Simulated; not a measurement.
# AlGaSbN: lattice vibrations and screening, part 3 of 4

This session takes AlGaSbN and sets out to find the equilibrium cell, tighten the relaxation for response calculations and compute the phonons at Γ and, if it has a gap, its response to an electric field.

DFT PBEsol, scalar-relativistic, plane waves, PAW. The steps go on from the part before. This is a trial structure built by rule; it need not be a known or stable form of this composition.

## 5. Tight relaxation for the response runs, with the smearing for a metal

Response functions are second derivatives at a minimum, so forces and stress are first brought close to zero on the mesh and occupations that the response runs use.

Contents of input.yaml:

```yaml
crystal:
  lattice:
    - [3.5977701633, 0.0, 0.0]
    - [-1.7988850816, 3.1157603584, 0.0]
    - [0.0, 0.0, 6.6109804244]
  atoms:
    - { symbol: Al, position: [0.0, 0.0, 0.9078618118] }
    - { symbol: Ga, position: [0.6666666667, 0.3333333333, 0.5573854092] }
    - { symbol: Sb, position: [0.6666666667, 0.3333333333, 0.1455991732] }
    - { symbol: "N", position: [0.0, 0.0, 0.6255536158] }
basis:
  ecutwfc: 420
kpoints:
  mp_grid: { grid: [12, 12, 8] }
hamiltonian:
  xc: pbesol
scf:
  occupations: { method: fermi_dirac, width: 0.15 }
output:
  forces: true
  stress: true
  eigenvalues: true
relax:
  adjacent_minimum: "off"
  f_tol: 0.001
  max_steps: 60
  cell: { stress_tol: 0.01 }
```

Launch:

```sh
dft run input.yaml --threads 2 --pin off --max-ram 6144MiB --backend cpu --events-out ev --progress --plain --runs-dir out
```

The program printed:

```text
Warning: RAYON_NUM_THREADS=2 ignored (pool sized by the plan → 2); use --threads N
band count auto-derived: 23 (N_el = 36.0; filled up to band 18; 22 by the electrons, moments and atoms)
Engine: dft, aarch64-unknown-linux-gnu
Pseudopotentials: kind: paw
Pseudopotential: Al, paw, valence charge 3, recommended cutoff 420 eV (normal), Al.paw
Pseudopotential: Ga, paw, valence charge 13, recommended cutoff 420 eV (normal), Ga.paw
Pseudopotential: Sb, paw, valence charge 15, recommended cutoff 420 eV (normal), Sb.paw
Pseudopotential: N, paw, valence charge 5, recommended cutoff 420 eV (normal), N.paw
Functional definition: PBEsol
  exchange = pbesol_x
  correlation = pbesol_c
Crystal: 4 atoms, lattice volume = 74.108 Å³
Basis set: ecut = 420 eV, 1451 PW (Γ), exchange–correlation on 50×50×90 points (8 copies of the dense FFT grid, shifted against one another)
Bands: 23, of which v1, the nominal top of the filled ones, is band 18 counted from 1 (17 counted from 0)
Symmetry: 6 space group operations
Space group: P3m1 (ITA 156), of the structure as read, at distance tolerance 4.2e-5 Å
k-points: 131 of 1152 (time reversal used)
Non-local potential: Al, projectors of the file, l = 0: 2, l = 1: 2, l = 2: 1
Non-local potential: Ga, projectors of the file, l = 0: 2, l = 1: 2, l = 2: 3, l = 3: 1
Non-local potential: Sb, projectors of the file, l = 0: 2, l = 1: 2, l = 2: 2, l = 3: 2
Non-local potential: N, projectors of the file, l = 0: 2, l = 1: 2, l = 2: 1
PAW form: soft (Blöchl's): semilocal exchange-correlation on the pseudo side does not see the compensation charge
PAW frozen core: Al, regenerated for the run's functional, and the local potential with it (the file was generated under x = pbe(κ = 0.804, μ = 0.2195149727645171), c = pbe(β = 0.06672455060314922))
PAW frozen core: Ga, regenerated for the run's functional, and the local potential with it (the file was generated under x = pbe(κ = 0.804, μ = 0.2195149727645171), c = pbe(β = 0.06672455060314922))
PAW frozen core: Sb, regenerated for the run's functional, and the local potential with it (the file was generated under x = pbe(κ = 0.804, μ = 0.2195149727645171), c = pbe(β = 0.06672455060314922))
PAW frozen core: N, regenerated for the run's functional, and the local potential with it (the file was generated under x = pbe(κ = 0.804, μ = 0.2195149727645171), c = pbe(β = 0.06672455060314922))
PAW one-centre angular grid: Al, 110 points (default); XC on 64 Gauss nodes
PAW one-centre angular grid: Ga, 590 points (default); XC on 64 Gauss nodes
PAW one-centre angular grid: Sb, 590 points (default); XC on 64 Gauss nodes
PAW one-centre angular grid: N, 110 points (default); XC on 64 Gauss nodes
Initial density: superposition of atomic densities (neutral atoms: chi_scale 0, normalization atom), corrected by the library's trained network
Initial wavefunctions: pseudopotential atomic-orbital guess
Functional: x = pbesol(κ = 0.804, μ = 0.12345679012345678), c = pbesol(β = 0.046)
SCF iter   1: F=—  HF=-11054.180932 eV  |F-HF|=—  |Δ(HF+E_count)|=         —  Δρ=7.49e-3  dr2=5.05e-2  ethr=1.77e-3  ⟨swp⟩=5.9  Hψ=15086  notcnv=0
preconditioner: auto → Kerker (q_TF=auto, 2.419 Å⁻¹)  [metal: Δε(μ)=0.018 eV  Ē_g=12.925 eV  σ=0.150 eV  W_gap=0.03  n_scr=22 (ndim 8)  ℏωp=22.0 eV  f_vac=0.001  D(μ)=1.52/eV (n_scr^D=4)]
SCF iter   2: F=—  HF=-11054.169928 eV  |F-HF|=—  |Δ(HF+E_count)|=   1.10e-2  Δρ=2.58e-3  dr2=1.67e-2  ethr=1.40e-4  ⟨swp⟩=1.9  Hψ=4285  notcnv=0
SCF iter   3: F=—  HF=-11054.168244 eV  |F-HF|=—  |Δ(HF+E_count)|=   1.68e-3  Δρ=1.44e-3  dr2=6.36e-3  ethr=4.63e-5  ⟨swp⟩=1.0  Hψ=3013  notcnv=0
SCF iter   4: F=—  HF=-11054.167357 eV  |F-HF|=—  |Δ(HF+E_count)|=   8.86e-4  Δρ=6.44e-4  dr2=1.26e-3  ethr=1.77e-5  ⟨swp⟩=1.1  Hψ=3023  notcnv=0
SCF iter   5: F=—  HF=-11054.167158 eV  |F-HF|=—  |Δ(HF+E_count)|=   1.99e-4  Δρ=1.96e-4  dr2=8.67e-5  ethr=3.51e-6  ⟨swp⟩=2.8  Hψ=4771  notcnv=0
SCF iter   6: F=—  HF=-11054.167097 eV  |F-HF|=—  |Δ(HF+E_count)|=   6.05e-5  Δρ=1.08e-4  dr2=1.27e-5  ethr=2.41e-7  ⟨swp⟩=2.0  Hψ=4460  notcnv=0
SCF iter   7: F=—  HF=-11054.167094 eV  |F-HF|=—  |Δ(HF+E_count)|=   3.26e-6  Δρ=3.62e-5  dr2=1.63e-6  ethr=3.52e-8  ⟨swp⟩=2.1  Hψ=4436  notcnv=0
SCF iter   8: F=—  HF=-11054.167094 eV  |F-HF|=—  |Δ(HF+E_count)|=   1.84e-7  Δρ=1.16e-5  dr2=1.47e-7  ethr=4.51e-9  ⟨swp⟩=2.3  Hψ=4244  notcnv=0
SCF iter   9: F=-11054.167094 eV  HF=-11054.167094 eV  |F-HF|=5.53e-9  |Δ(HF+E_count)|=   3.33e-8  Δρ=2.90e-6  dr2=1.05e-8  ethr=2.78e-10  ⟨swp⟩=4.9  Hψ=11278  notcnv=0
the search or the solves at the SCF's close seem to have found levels that the self-consistency loop had missed (the run counts 2). By its estimate they hold under 1e-12 electrons; where the run keeps them, the occupations were computed again with them
SCF 1 converged in 9 iterations: F = -11054.167094 eV  dr2 = 1.05e-8
relax step   1: F+E_penalty+E_count = -11054.16709411 eV  Δ(F+E_penalty+E_count) = +0.000e0 eV  max|allowed force component| = 7.647e-2 eV/Å  Δτ_max = 0.0000 Å  P = +0.107 GPa  Ω = 74.108 Å³  (9 SCF iters, dr2 threshold 1.00e-7 eV, accepted)
Crystal: 4 atoms, lattice volume = 74.255 Å³
Initial density: handed on by an earlier stage of this run
Initial wavefunctions: those handed on with the density
iter 1 solved again at ethr=2.74e-6 eV; its pass at ethr=3.10e-3 eV (dr2=9.87e-4 eV) is discarded
SCF iter   1: F=—  HF=-11054.168044 eV  |F-HF|=—  |Δ(HF+E_count)|=         —  Δρ=7.27e-4  dr2=9.69e-4  ethr=2.74e-6  ⟨swp⟩=2.0  Hψ=16119  notcnv=0
preconditioner: auto → Kerker (q_TF=auto, 2.418 Å⁻¹)  [metal: Δε(μ)=0.013 eV  Ē_g=12.901 eV  σ=0.150 eV  W_gap=0.02  n_scr=22 (ndim 8)  ℏωp=22.0 eV  f_vac=0.001  D(μ)=1.52/eV (n_scr^D=4)]
SCF iter   2: F=—  HF=-11054.167936 eV  |F-HF|=—  |Δ(HF+E_count)|=   1.08e-4  Δρ=3.52e-4  dr2=2.53e-4  ethr=2.69e-6  ⟨swp⟩=1.0  Hψ=3013  notcnv=0
SCF iter   3: F=—  HF=-11054.167831 eV  |F-HF|=—  |Δ(HF+E_count)|=   1.05e-4  Δρ=1.79e-4  dr2=7.25e-5  ethr=7.02e-7  ⟨swp⟩=2.0  Hψ=3393  notcnv=0
SCF iter   4: F=—  HF=-11054.167820 eV  |F-HF|=—  |Δ(HF+E_count)|=   1.10e-5  Δρ=5.38e-5  dr2=2.90e-6  ethr=2.01e-7  ⟨swp⟩=1.9  Hψ=3248  notcnv=0
SCF iter   5: F=—  HF=-11054.167820 eV  |F-HF|=—  |Δ(HF+E_count)|=   2.12e-7  Δρ=1.88e-5  dr2=3.98e-7  ethr=8.06e-9  ⟨swp⟩=2.0  Hψ=4607  notcnv=0
SCF iter   6: F=-11054.167819 eV  HF=-11054.167820 eV  |F-HF|=1.72e-7  |Δ(HF+E_count)|=   1.16e-8  Δρ=1.27e-5  dr2=1.24e-7  ethr=1.02e-9  ⟨swp⟩=5.5  Hψ=12879  notcnv=0
SCF 2 converged in 6 iterations: F = -11054.167819 eV  dr2 = 1.24e-7
relax step   2: F+E_penalty+E_count = -11054.16781945 eV  Δ(F+E_penalty+E_count) = -7.253e-4 eV  max|allowed force component| = 1.318e-2 eV/Å  Δτ_max = 0.0064 Å  P = -0.153 GPa  Ω = 74.255 Å³  energy of the carried Pulay correction = -1.558e-4 eV  (6 SCF iters, dr2 threshold 3.65e-7 eV, accepted)
Crystal: 4 atoms, lattice volume = 73.768 Å³
Basis set: ecut = 420 eV, 1409 PW (Γ), exchange–correlation on 50×50×90 points (8 copies of the dense FFT grid, shifted against one another)
iter 1 solved again at ethr=4.97e-6 eV; its pass at ethr=3.10e-3 eV (dr2=1.79e-3 eV) is discarded
SCF iter   1: F=—  HF=-11054.169458 eV  |F-HF|=—  |Δ(HF+E_count)|=         —  Δρ=1.38e-3  dr2=1.87e-3  ethr=4.97e-6  ⟨swp⟩=1.4  Hψ=16291  notcnv=0
preconditioner: auto → Kerker (q_TF=auto, 2.421 Å⁻¹)  [metal: Δε(μ)=0.022 eV  Ē_g=12.918 eV  σ=0.150 eV  W_gap=0.04  n_scr=22 (ndim 8)  ℏωp=22.0 eV  f_vac=0.000  D(μ)=1.58/eV (n_scr^D=4)]
SCF iter   2: F=—  HF=-11054.169186 eV  |F-HF|=—  |Δ(HF+E_count)|=   2.72e-4  Δρ=4.96e-4  dr2=1.82e-4  ethr=4.97e-6  ⟨swp⟩=2.0  Hψ=3507  notcnv=0
SCF iter   3: F=—  HF=-11054.169163 eV  |F-HF|=—  |Δ(HF+E_count)|=   2.29e-5  Δρ=2.58e-4  dr2=6.56e-5  ethr=5.07e-7  ⟨swp⟩=1.2  Hψ=3071  notcnv=0
SCF iter   4: F=—  HF=-11054.169069 eV  |F-HF|=—  |Δ(HF+E_count)|=   9.41e-5  Δρ=5.46e-5  dr2=3.02e-6  ethr=1.82e-7  ⟨swp⟩=2.2  Hψ=3969  notcnv=0
SCF iter   5: F=—  HF=-11054.169069 eV  |F-HF|=—  |Δ(HF+E_count)|=   1.04e-7  Δρ=3.11e-5  dr2=1.01e-6  ethr=8.38e-9  ⟨swp⟩=2.0  Hψ=4493  notcnv=0
SCF iter   6: F=-11054.169069 eV  HF=-11054.169069 eV  |F-HF|=5.68e-8  |Δ(HF+E_count)|=   4.72e-7  Δρ=1.16e-5  dr2=1.51e-7  ethr=4.67e-10  ⟨swp⟩=3.6  Hψ=12090  notcnv=0
the search or the solves at the SCF's close seem to have found levels that the self-consistency loop had missed (the run counts 1). By its estimate they hold under 1e-12 electrons; where the run keeps them, the occupations were computed again with them
SCF 3 converged in 6 iterations: F = -11054.169069 eV  dr2 = 1.51e-7
relax step   3: F+E_penalty+E_count = -11054.16906858 eV  Δ(F+E_penalty+E_count) = -1.249e-3 eV  max|allowed force component| = 3.021e-2 eV/Å  Δτ_max = 0.0095 Å  P = +0.129 GPa  Ω = 73.768 Å³  energy of the carried Pulay correction = +3.606e-4 eV  (6 SCF iters, dr2 threshold 1.68e-7 eV, accepted)
[... from here on, the SCF cycles and remarks between the steps are left out ...]
relax step   4: F+E_penalty+E_count = -11054.16916270 eV  Δ(F+E_penalty+E_count) = -9.412e-5 eV  max|allowed force component| = 2.056e-2 eV/Å  Δτ_max = 0.0024 Å  P = +0.028 GPa  Ω = 73.830 Å³  energy of the carried Pulay correction = +2.949e-4 eV  (5 SCF iters, dr2 threshold 1.68e-7 eV, accepted)
relax step   5: F+E_penalty+E_count = -11054.16923369 eV  Δ(F+E_penalty+E_count) = -7.100e-5 eV  max|allowed force component| = 8.952e-3 eV/Å  Δτ_max = 0.0022 Å  P = -0.001 GPa  Ω = 73.801 Å³  energy of the carried Pulay correction = +3.253e-4 eV  (6 SCF iters, dr2 threshold 2.64e-8 eV, accepted)
relax step   6: F+E_penalty+E_count = -11054.16925837 eV  Δ(F+E_penalty+E_count) = -2.467e-5 eV  max|allowed force component| = 3.096e-3 eV/Å  Δτ_max = 0.0003 Å  P = +0.001 GPa  Ω = 73.782 Å³  energy of the carried Pulay correction = +3.453e-4 eV  (5 SCF iters, dr2 threshold 5.01e-9 eV, accepted)
relax step   7: F+E_penalty+E_count = -11054.16925683 eV  Δ(F+E_penalty+E_count) = +1.533e-6 eV  max|allowed force component| = 7.027e-5 eV/Å  Δτ_max = 0.0002 Å  P = -0.000 GPa  Ω = 73.784 Å³  energy of the carried Pulay correction = +3.432e-4 eV  (6 SCF iters, dr2 threshold 5.99e-10 eV, accepted)
relax step   8: F+E_penalty+E_count = -11054.16908649 eV  Δ(F+E_penalty+E_count) = +1.703e-4 eV  max|allowed force component| = 5.675e-5 eV/Å  Δτ_max = 0.0000 Å  P = -0.004 GPa  Ω = 73.784 Å³  stress off target by 2.51e-2 GPa  SCF on the basis re-selected at this cell (its energy is not comparable with the rows above)  (9 SCF iters)
relax step   9: F+E_penalty+E_count = -11054.16914559 eV  Δ(F+E_penalty+E_count) = -5.910e-5 eV  max|allowed force component| = 1.482e-3 eV/Å  Δτ_max = 0.0012 Å  P = +0.005 GPa  Ω = 73.739 Å³  energy of the carried Pulay correction = +4.396e-5 eV  (7 SCF iters, dr2 threshold 1.57e-9 eV, accepted)
relax step  10: F+E_penalty+E_count = -11054.16915439 eV  Δ(F+E_penalty+E_count) = -8.803e-6 eV  max|allowed force component| = 1.413e-3 eV/Å  Δτ_max = 0.0006 Å  P = -0.005 GPa  Ω = 73.730 Å³  energy of the carried Pulay correction = +5.164e-5 eV  (6 SCF iters, dr2 threshold 4.29e-10 eV, accepted)
relax step  11: F+E_penalty+E_count = -11054.16915757 eV  Δ(F+E_penalty+E_count) = -3.180e-6 eV  max|allowed force component| = 2.145e-5 eV/Å  Δτ_max = 0.0001 Å  P = -0.000 GPa  Ω = 73.727 Å³  energy of the carried Pulay correction = +5.465e-5 eV  (6 SCF iters, dr2 threshold 1.25e-10 eV, accepted)
iter 1 solved again at ethr=3.79e-7 eV; its pass at ethr=3.10e-3 eV (dr2=1.36e-4 eV) is discarded
SCF iter   1: F=—  HF=-11054.169189 eV  |F-HF|=—  |Δ(HF+E_count)|=         —  Δρ=7.90e-5  dr2=1.22e-7  ethr=3.79e-7  ⟨swp⟩=3.0  Hψ=21956  notcnv=0
eigensolver tolerance schedule: the retry pair's looser diagonalisation over-reported the residual by 1112.16 of it (diagonalisation noise at 0.16 of the residual, at the tolerance the schedule requests for it); recorded, not acted on — ethr = c·dr2/N_el stays at c = 1.0e-1
SCF iter   2: F=—  HF=-11054.169104 eV  |F-HF|=—  |Δ(HF+E_count)|=   8.52e-5  Δρ=4.00e-5  dr2=2.86e-8  ethr=3.40e-10  ⟨swp⟩=3.0  Hψ=6016  notcnv=0
SCF iter   3: F=—  HF=-11054.169107 eV  |F-HF|=—  |Δ(HF+E_count)|=   2.90e-6  Δρ=1.04e-5  dr2=2.05e-9  ethr=7.93e-11  ⟨swp⟩=1.1  Hψ=3057  notcnv=0
SCF iter   4: F=—  HF=-11054.169107 eV  |F-HF|=—  |Δ(HF+E_count)|=   2.09e-7  Δρ=6.31e-7  dr2=2.67e-10  ethr=5.70e-12  ⟨swp⟩=2.0  Hψ=4575  notcnv=0
SCF iter   5: F=—  HF=-11054.169107 eV  |F-HF|=—  |Δ(HF+E_count)|=  2.55e-11  Δρ=1.07e-7  dr2=7.69e-12  ethr=1.00e-12  ⟨swp⟩=2.0  Hψ=4462  notcnv=0
SCF iter   6: F=—  HF=-11054.169107 eV  |F-HF|=—  |Δ(HF+E_count)|=    0.00e0  Δρ=4.72e-8  dr2=2.27e-12  ethr=1.00e-12  ⟨swp⟩=5.4  Hψ=12046  notcnv=0
SCF iter   7: F=-11054.169107 eV  HF=-11054.169107 eV  |F-HF|=0.00e0  |Δ(HF+E_count)|=  1.82e-12  Δρ=1.70e-8  dr2=5.20e-13  ethr=1.00e-12  ⟨swp⟩=5.0  Hψ=11469  notcnv=0
SCF 12 converged in 7 iterations: F = -11054.169107 eV  dr2 = 5.20e-13
relax step  12: F+E_penalty+E_count = -11054.16910677 eV  Δ(F+E_penalty+E_count) = +5.081e-5 eV  max|allowed force component| = 1.855e-5 eV/Å  Δτ_max = 0.0000 Å  P = -0.001 GPa  Ω = 73.727 Å³  stress off target by 2.35e-3 GPa  SCF on the basis re-selected at this cell (its energy is not comparable with the rows above)  (7 SCF iters)
basis re-selected at this cell: Δ(F+E_penalty+E_count) = +5.081e-5 eV, ΔP = -0.001 GPa vs the last step (what re-selecting the basis moved, of the pressure what is left beyond the Pulay correction that the steps carried, after the strain that the cell walked since its last selection, with what the two solves' SCF thresholds leave and, on support functions, any second-order correction that the steps lacked; it is no measure of the basis error at this ecutwfc). This SCF's stress stands 2.35e-3 GPa from its target on what of the cell is left free (relax.cell.stress_tol is 1.00e-2 GPa) and its largest allowed force component is 1.85e-5 eV/Å (relax.f_tol is 1.00e-3 eV/Å): within both
SCF converged after 7 iterations
Free energy (F): -11054.169107 eV
Harris-Foulkes:  -11054.169107 eV  (|F-HF|=0.00e0)
Internal energy: -11054.051484 eV  (E = F + TS)
E sigma→0 (E₀):  -11054.110295 eV
Entropy (-TS):   -0.117623 eV (-29.406 meV/atom)
Fermi energy:    9.356042 eV
--- Per-component energies (eV) ---
  E_band       = -212.342546
  E_kinetic    = 475.001164
  E_local      = -4019.489052  (includes V_loc(G=0)·N_el)
  E_nonlocal   = 849.578288
  E_hartree    = 1837.520752
  E_xc         = -303.942485
  E_vxc        = -258.699794  (∫ρ·V_xc dr)
  E_paw        = -7029.440393  (= ΣΔE_a)
  E_vpaw       = -933.774569  (= ΣTr[D̂ρ^β])
  E_aug_tail   = -0.000080  (compensation charges beyond the density's cutoff)
  E_ewald      = -2864.521751
  E_core_change = 1.242073  (= ΣΔE_core)
  E_smearing   = -0.117623  (= −TS)
  E_closure    = -0.000000  (closes the sum)
  Σ components = -11054.169107   (vs F -11054.169107, Δ=0.00e0)
--- Forces (eV/Å), atoms counted from 1 ---
  atom   1  Al     0.00000000    -0.00000000    -0.00002288
  atom   2  Ga    -0.00000000     0.00000000    -0.00000621
  atom   3  Sb    -0.00000000     0.00000000     0.00000702
  atom   4  N     -0.00000000     0.00000000     0.00000474
  max |Σ_I F_I| component: 1.73e-5 eV/Å
--- Stress (GPa, compression-positive) ---
       -0.002293      -0.000000       0.000000
       -0.000000      -0.002293      -0.000000
       -0.000000      -0.000000       0.002352
  P = ⅓ Tr σ = -0.0007 GPa (-0.007 kbar)
--- Band table (eV; the first three rows and the last of 131) ---
  k-point 0: bands = ["-19.6283", "-19.6209", "-19.6209", "-19.5949", "-19.5949", "-7.1578", "-6.3418", "-6.3418", "-6.2669", "-6.2669", "-6.0356", "-2.5506", "1.5062", "6.0536", "6.0536", "6.3667", "6.8679", "11.2012", "11.2012", "12.7212", "14.3191", "14.3978", "14.3978"]
  k-point 1: bands = ["-19.6282", "-19.6209", "-19.6209", "-19.5949", "-19.5949", "-7.1570", "-6.3418", "-6.3418", "-6.2669", "-6.2669", "-6.0301", "-2.5953", "1.6506", "5.8152", "6.0546", "6.0546", "7.3617", "11.1999", "11.1999", "12.3198", "14.4165", "14.4165", "14.6786"]
  k-point 2: bands = ["-19.6282", "-19.6209", "-19.6209", "-19.5949", "-19.5949", "-7.1551", "-6.3418", "-6.3418", "-6.2670", "-6.2670", "-6.0165", "-2.6977", "2.0489", "5.0406", "6.0573", "6.0573", "7.9653", "11.1968", "11.1968", "11.6497", "14.4789", "14.4789", "15.0885"]
  k-point 130: bands = ["-19.6278", "-19.6241", "-19.6034", "-19.5816", "-19.5808", "-7.0284", "-6.3522", "-6.3242", "-6.2895", "-6.2285", "-4.8736", "0.2221", "1.4392", "3.3754", "3.4299", "5.1040", "5.5959", "7.1016", "10.2652", "10.6705", "11.0866", "12.9960", "13.4386"]
--- Relaxed structure (10 steps of the walk, 10 accepted, 2 SCFs on fresh bases) ---
  F+E_penalty+E_count = -11054.16910677 eV   max|allowed force component| = 1.855e-5 eV/Å   (the final SCF, on the basis selected at the relaxed cell)
  cell:  # Å, volume = 73.7274 Å³
    - [3.5666889652727884, -2.861806629586578e-11, 3.966914030018978e-19]
    - [-1.7833444826116103, 3.088843251338177, -2.6580035087525867e-19]
    - [7.289290256834488e-19, -1.4312441114561987e-19, 6.692183237080024]
  atoms:
    - { symbol: Al, position: [-2.794656322238304e-17, -1.90987606754126e-19, 0.9050532514770521] }
    - { symbol: Ga, position: [0.6666666666666666, 0.33333333333333326, 0.5574772454722096] }
    - { symbol: Sb, position: [0.6666666666666666, 0.33333333333333326, 0.1479897564149047] }
    - { symbol: N, position: [-2.7733397399554428e-17, 2.217821607448838e-20, 0.6258797566358328] }
```

Wall time 2.5 min (2 threads of Arm Neoverse V1, shared host); peak memory 0.56 GiB.

Relaxation path:

```csv
step,E - E(step 1) (eV/cell),largest force component (eV/Å),pressure (GPa),volume (Å³)
1,0.0000,0.0765,0.11,74.11
2,-0.0007,0.0132,-0.15,74.25
3,-0.0020,0.0302,0.13,73.77
4,-0.0021,0.0206,0.03,73.83
5,-0.0021,0.0090,0.00,73.80
6,-0.0022,0.0031,0.00,73.78
7,-0.0022,0.0001,0.00,73.78
8,-0.0020,0.0001,0.00,73.78
9,-0.0021,0.0015,0.01,73.74
10,-0.0021,0.0014,-0.01,73.73
11,-0.0021,0.0000,0.00,73.73
12,-0.0020,0.0000,0.00,73.73
```

Step 1 is the start. Steps 8, 12 each repeat the geometry before them on a plane-wave basis chosen anew, so the energy can jump there without any move.

|  | before | after | change |
| --- | --- | --- | --- |
| a (Å) | 3.598 | 3.567 | -0.9 % |
| b (Å) | 3.598 | 3.567 | -0.9 % |
| c (Å) | 6.611 | 6.692 | +1.2 % |
| volume (Å³/atom) | 18.53 | 18.43 | -0.5 % |
| shortest distance (Å) | 1.866 | 1.868 | +0.1 % |
| space group (0.01 Å) | P3m1 | P3m1 | same |

The run keeps the 6 symmetry operations of the start, so it could not have lowered the symmetry.

(Part 3 of 4 ends here.)
